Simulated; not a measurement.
What does this script print? It uses the program's Python interface.

Script `energy_ch3cl2sb.py`:
```python
"""Electronic structure of the CH3Cl2Sb molecule."""

import sys

import dft as az
import numpy as np

GEOMETRY = """
C    -0.27650    0.80630   -0.10630
Sb   -0.49200   -1.07030    0.86750
Cl    1.84340   -1.12600    1.28420
Cl   -0.14840   -2.22930   -1.21690
H    -1.25950    1.05310   -0.69240
H    -0.16190    1.65910    0.63990
H     0.55620    0.83910   -0.82180
"""


def main() -> None:
    geometry = az.Crystal.molecule()
    for line in GEOMETRY.strip().splitlines():
        symbol, *xyz = line.split()
        geometry = geometry.atom(symbol, [float(v) for v in xyz])

    job = (
        geometry.calculation()
        .basis(gaussian="def2-SVP")
        .functional("r2scan0")
        .forces()
    )
    try:
        rep = job.run(threads=1, pin="off").report
    except az.DftError as error:
        sys.exit(f"{type(error).__name__}: {error}")

    print(f"E = {rep['free_energy_ev']:.6f} eV = {rep['free_energy_ev'] / 27.211386246:.7f} Ha")
    print("converged:", rep["converged"], " doubts:", rep["published_state_doubts"] or "none")

    state = rep["mean_field"]["state"]
    print(f"mean field: {state['energy']['hartree']:.7f} Ha, <S^2> = {abs(state['spin_squared']):.4f}, stability: {state.get('stability', {}).get('kind')}")

    symbols = [site.symbol for site in geometry.cartesian_sites]
    print("forces (eV/A)")
    for symbol, f in zip(symbols, rep["forces_ev_ang"]):
        print(f"  {symbol:2s} {f[0]:9.4f} {f[1]:9.4f} {f[2]:9.4f}")

    charges = rep["charge_distribution"]
    print("dipole moment", round(4.803205 * float(np.linalg.norm(charges["dipole_moment_e_ang"])), 3), "D")
    print("Mulliken:", [(s, round(q, 3)) for s, q in zip(symbols, charges["mulliken_charges_e"])])


if __name__ == "__main__":
    main()
```

```console
$ python energy_ch3cl2sb.py
E = -32661.283829 eV = -1200.2800421 Ha
converged: True  doubts: none
mean field: -1200.2800421 Ha, <S^2> = 0.0000, stability: minimum
forces (eV/A)
  C    -1.9655    2.1289   -0.4112
  Sb    0.7739   -0.3122   -0.8203
  Cl   -0.0026   -0.0138    0.4131
  Cl   -0.4155    0.0838    0.3540
  H     1.6662   -0.5322    0.9597
  H    -0.0161   -1.0669   -0.7098
  H    -0.0404   -0.2875    0.2145
dipole moment 3.859 D
Mulliken: [('C', -0.419), ('Sb', 0.796), ('Cl', -0.344), ('Cl', -0.353), ('H', 0.098), ('H', 0.1), ('H', 0.121)]
```

Reading the output:
- Total energies depend on the basis set; only differences at equal settings carry meaning.
- The geometry is a force-field or estimated start, not a minimum of this method, and the basis set is short of its limit.
- def2 sets replace the cores of elements past krypton by effective core potentials.
- It ran for 5.2 s on 1 thread of Intel(R) Xeon(R) Platinum 8488C (Sapphire Rapids), on a shared host, peak memory 0.29 GiB.

(Lines on the test bed's own set-up are left out of the output.)
